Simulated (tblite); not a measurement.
# BH2Br− (SMILES [BH2-]Br): a chain of runs

Aim: a single-point energy (GFN2-xTB), then a single-point energy (GFN2-xTB), then the energy (GFN2-xTB) of BH2Br−. The setting varied is the electronic temperature. The job is set up through a Python script.

The calculation is run with tblite 0.8.0.

9 further runs of the same task are left out: 9 set aside as unsound or not needed.

## 1. Starting point

The species is BH2Br− (4 atoms), meant as a doublet with charge -1. SMILES: `[BH2-]Br`. The coordinates come from a GFN2-xTB relaxation.

Bond lengths: B1–Br2 2.076 Å, B1–H3 1.213 Å, B1–H4 1.213 Å. Angles: Br2–B1–H3 109.1°, Br2–B1–H4 109.1°, H3–B1–H4 115.9°.

## 2. A single-point energy at GFN2-xTB (electronic temperature 50 K) (run 1)

geom.xyz reads:

```xyz
4

B     -0.380570     0.148840     0.001750
Br     1.540060     0.580870     0.661540
H     -0.770230    -0.861690     0.547550
H     -0.389260     0.131980    -1.210840
```

script.py reads:

```python
import json
import numpy as np
from tblite.interface import Calculator
from tblite.interface import symbols_to_numbers

symbols = list(map(str, np.loadtxt("geom.xyz", skiprows=2, usecols=0, dtype=str, ndmin=1)))
numbers = np.array(symbols_to_numbers(symbols))
positions = np.loadtxt("geom.xyz", skiprows=2, usecols=(1, 2, 3), ndmin=2) / 0.52917721

tb = Calculator("GFN2-xTB", numbers, positions, charge=-1, uhf=1)
tb.set("temperature", 50 * 3.166811563e-6)  # kB T in hartree
result = tb.singlepoint()

print(f"E(total): {result.get('energy') * 27.211386:.8f} eV")
eps = np.atleast_2d(result.get("orbital-energies")) * 27.211386
occ = np.atleast_2d(result.get("orbital-occupations"))
filled = occ.sum(axis=0) if eps.shape[0] == 1 else occ[0]
homo = np.nonzero(filled > 0.5)[0].max()
print(f"HOMO {eps[0, homo]:.4f} eV")
if homo + 1 < eps.shape[1]:
    print(f"LUMO {eps[0, homo + 1]:.4f} eV, gap {eps[0, homo + 1] - eps[0, homo]:.4f} eV")
mu = result.get("dipole") * 2.541746
print(f"|mu|: {np.linalg.norm(mu):.4f} D, components " + " ".join(f"{c:.4f}" for c in mu))
q = result.get("charges")
print("Charges:", " ".join(f"{s}{i + 1}={c:+.4f}" for i, (s, c) in enumerate(zip(symbols, q))))
out = {k: np.asarray(result.get(k)).tolist() for k in ("energy", "gradient", "charges", "dipole", "orbital-energies", "orbital-occupations")}
out.update(symbols=symbols, positions=(positions * 0.529177210903).tolist())
json.dump(out, open("results.json", "w"))
```

Run with:

```bash
$ python script.py
```

What it wrote:

```text
------------------------------------------------------------
  cycle        total energy    energy error   density error
------------------------------------------------------------
      1     -6.332649418176  -6.3509430E+00   3.7264691E-01
      2     -6.495856793619  -1.6320738E-01   2.5418521E-01
      3     -6.500437332672  -4.5805391E-03   1.4511130E-01
      4     -6.499947032046   4.9030063E-04   5.8217809E-02
      5     -6.505390028533  -5.4429965E-03   3.1054053E-02
      6     -6.505301658410   8.8370123E-05   1.8797440E-02
      7     -6.506015811846  -7.1415344E-04   1.1790099E-02
      8     -6.505996703450   1.9108396E-05   6.6446774E-03
      9     -6.506097023921  -1.0032047E-04   1.7643965E-03
     10     -6.506105364015  -8.3400941E-06   4.0317663E-04
     11     -6.506105766267  -4.0225224E-07   3.1632109E-05
     12     -6.506105766219   4.8026472E-11   1.7148248E-05
------------------------------------------------------------

 total:                                   0.003 sec
E(total): -177.04015536 eV
HOMO -0.3123 eV
LUMO 3.9069 eV, gap 4.2192 eV
|mu|: 5.7601 D, components -5.0034 -1.8813 -2.1459
Charges: B1=+0.1808 Br2=-0.5962 H3=-0.2923 H4=-0.2923
```

Run time: 0.33 s. Hardware: 1 thread of Intel Xeon at 2.50GHz (Skylake/Cascade Lake), shared host.

## 3. The energy at GFN2-xTB (run 2)

geom.xyz is that of step 2.

xtb_job.py reads:

```python
import json
import numpy as np
from tblite.interface import Calculator
from tblite.interface import symbols_to_numbers

symbols = list(map(str, np.loadtxt("geom.xyz", skiprows=2, usecols=0, dtype=str, ndmin=1)))
numbers = np.array(symbols_to_numbers(symbols))
positions = np.loadtxt("geom.xyz", skiprows=2, usecols=(1, 2, 3), ndmin=2) / 0.5291772

calculator = Calculator("GFN2-xTB", numbers, positions, charge=-1, uhf=1)
calculator.set("temperature", 300 * 3.166811563e-6)  # kelvin to hartree
wfn = calculator.singlepoint()

print(f"total energy: {wfn.get('energy') * 627.5095:.8f} kcal/mol")
eps = np.atleast_2d(wfn.get("orbital-energies")) * 27.211386
occ = np.atleast_2d(wfn.get("orbital-occupations"))
filled = occ.sum(axis=0) if eps.shape[0] == 1 else occ[0]
homo = np.nonzero(filled > 0.5)[0].max()
print("  MO   occupation   energy/eV")
for i in range(max(0, homo - 4), min(eps.shape[1], homo + 5)):
    print(f"{i + 1:4d} {filled[i]:10.4f} {eps[0, i]:12.4f}")
mu = wfn.get("dipole") * 2.541746
print(f"|mu|: {np.linalg.norm(mu):.4f} D, components " + " ".join(f"{c:.4f}" for c in mu))
q = wfn.get("charges")
print("Charges:", " ".join(f"{s}{i + 1}={c:+.4f}" for i, (s, c) in enumerate(zip(symbols, q))))
out = {k: np.asarray(wfn.get(k)).tolist() for k in ("energy", "gradient", "charges", "dipole", "orbital-energies", "orbital-occupations")}
out.update(symbols=symbols, positions=(positions * 0.529177210903).tolist())
json.dump(out, open("results.json", "w"))
```

Run with:

```bash
$ python xtb_job.py
```

What it wrote:

```text
------------------------------------------------------------
  cycle        total energy    energy error   density error
------------------------------------------------------------
      1     -6.332649416572  -6.3509430E+00   3.7264691E-01
      2     -6.495856793573  -1.6320738E-01   2.5418520E-01
      3     -6.500437332797  -4.5805392E-03   1.4511130E-01
      4     -6.499947031790   4.9030101E-04   5.8217809E-02
      5     -6.505390028601  -5.4429968E-03   3.1054052E-02
      6     -6.505301658625   8.8369976E-05   1.8797438E-02
      7     -6.506015811874  -7.1415325E-04   1.1790098E-02
      8     -6.505996703474   1.9108400E-05   6.6446765E-03
      9     -6.506097023908  -1.0032043E-04   1.7643970E-03
     10     -6.506105364008  -8.3400995E-06   4.0317658E-04
     11     -6.506105766260  -4.0225216E-07   3.1632108E-05
     12     -6.506105766212   4.8033577E-11   1.7148246E-05
------------------------------------------------------------

 total:                                   0.002 sec
total energy: -4082.64317630 kcal/mol
  MO   occupation   energy/eV
   3     2.0000      -5.6991
   4     2.0000      -5.3561
   5     2.0000      -4.9081
   6     2.0000      -4.6709
   7     1.0000      -0.3123
   8     0.0000       3.9069
   9     0.0000       7.8959
  10     0.0000       7.9460
  11     0.0000       8.2446
|mu|: 5.7601 D, components -5.0034 -1.8813 -2.1459
Charges: B1=+0.1808 Br2=-0.5962 H3=-0.2923 H4=-0.2923
```

Run time: 0.27 s. Hardware: 1 thread of Intel Xeon at 2.50GHz (Skylake/Cascade Lake), shared host.

## 4. A single-point energy at GFN2-xTB (electronic temperature 1000 K) (run 3)

molecule.xyz reads:

```xyz
4

B     -0.380570     0.148840     0.001750
Br     1.540060     0.580870     0.661540
H     -0.770230    -0.861690     0.547550
H     -0.389260     0.131980    -1.210840
```

calc.py reads:

```python
import json
import numpy as np
from tblite.interface import Calculator
from tblite.interface import symbols_to_numbers

symbols = list(map(str, np.loadtxt("molecule.xyz", skiprows=2, usecols=0, dtype=str, ndmin=1)))
numbers = np.array(symbols_to_numbers(symbols))
positions = np.loadtxt("molecule.xyz", skiprows=2, usecols=(1, 2, 3), ndmin=2) / 0.52917721

calc = Calculator("GFN2-xTB", numbers, positions, charge=-1, uhf=1)
calc.set("temperature", 1000 * 3.166811563e-6)
wfn = calc.singlepoint()

print(f"total energy: {wfn.get('energy') * 27.211386:.8f} eV")
eps = np.atleast_2d(wfn.get("orbital-energies")) * 27.211386
occ = np.atleast_2d(wfn.get("orbital-occupations"))
filled = occ.sum(axis=0) if eps.shape[0] == 1 else occ[0]
homo = np.nonzero(filled > 0.5)[0].max()
print(f"HOMO {eps[0, homo]:.4f} eV")
if homo + 1 < eps.shape[1]:
    print(f"LUMO {eps[0, homo + 1]:.4f} eV, gap {eps[0, homo + 1] - eps[0, homo]:.4f} eV")
mu = wfn.get("dipole") * 2.541746
print(f"dipole: {np.linalg.norm(mu):.4f} D, components " + " ".join(f"{c:.4f}" for c in mu))
q = wfn.get("charges")
print("Charges:", " ".join(f"{s}{i + 1}={c:+.4f}" for i, (s, c) in enumerate(zip(symbols, q))))
out = {k: np.asarray(wfn.get(k)).tolist() for k in ("energy", "gradient", "charges", "dipole", "orbital-energies", "orbital-occupations")}
out.update(symbols=symbols, positions=(positions * 0.529177210903).tolist())
json.dump(out, open("results.json", "w"))
```

Run with:

```bash
$ python calc.py
```

What it wrote:

```text
------------------------------------------------------------
  cycle        total energy    energy error   density error
------------------------------------------------------------
      1     -6.332647306313  -6.3509409E+00   3.7264647E-01
      2     -6.495856570687  -1.6320926E-01   2.5418584E-01
      3     -6.500437293748  -4.5807231E-03   1.4511184E-01
      4     -6.499946951323   4.9034243E-04   5.8218009E-02
      5     -6.505390029876  -5.4430786E-03   3.1054102E-02
      6     -6.505301740276   8.8289600E-05   1.8796971E-02
      7     -6.506015814259  -7.1407398E-04   1.1790117E-02
      8     -6.505996709698   1.9104560E-05   6.6444812E-03
      9     -6.506097023447  -1.0031375E-04   1.7644452E-03
     10     -6.506105363963  -8.3405157E-06   4.0319940E-04
     11     -6.506105766267  -4.0230445E-07   3.1632487E-05
     12     -6.506105766219   4.8077986E-11   1.7148945E-05
------------------------------------------------------------

 total:                                   0.003 sec
total energy: -177.04015536 eV
HOMO -0.3123 eV
LUMO 3.9069 eV, gap 4.2192 eV
dipole: 5.7601 D, components -5.0034 -1.8813 -2.1459
Charges: B1=+0.1808 Br2=-0.5962 H3=-0.2923 H4=-0.2923
```

It took 0.35 s on 1 thread of Intel Xeon at 2.50GHz (Skylake/Cascade Lake), shared host.

## 5. Summary of results

| quantity | value |
| --- | --- |
| run 1, GFN2-xTB: total energy | -6.50611 Eh |
| run 1, GFN2-xTB: HOMO energy (as the program lists it) | -0.31 eV |
| run 1, GFN2-xTB: LUMO energy (as the program lists it) | 3.91 eV |
| run 1, GFN2-xTB: largest force on an atom | 0.012 eV/Å |

Mulliken charges (run 3, GFN2-xTB) run from -0.60 on Br2 to +0.18 on B1.
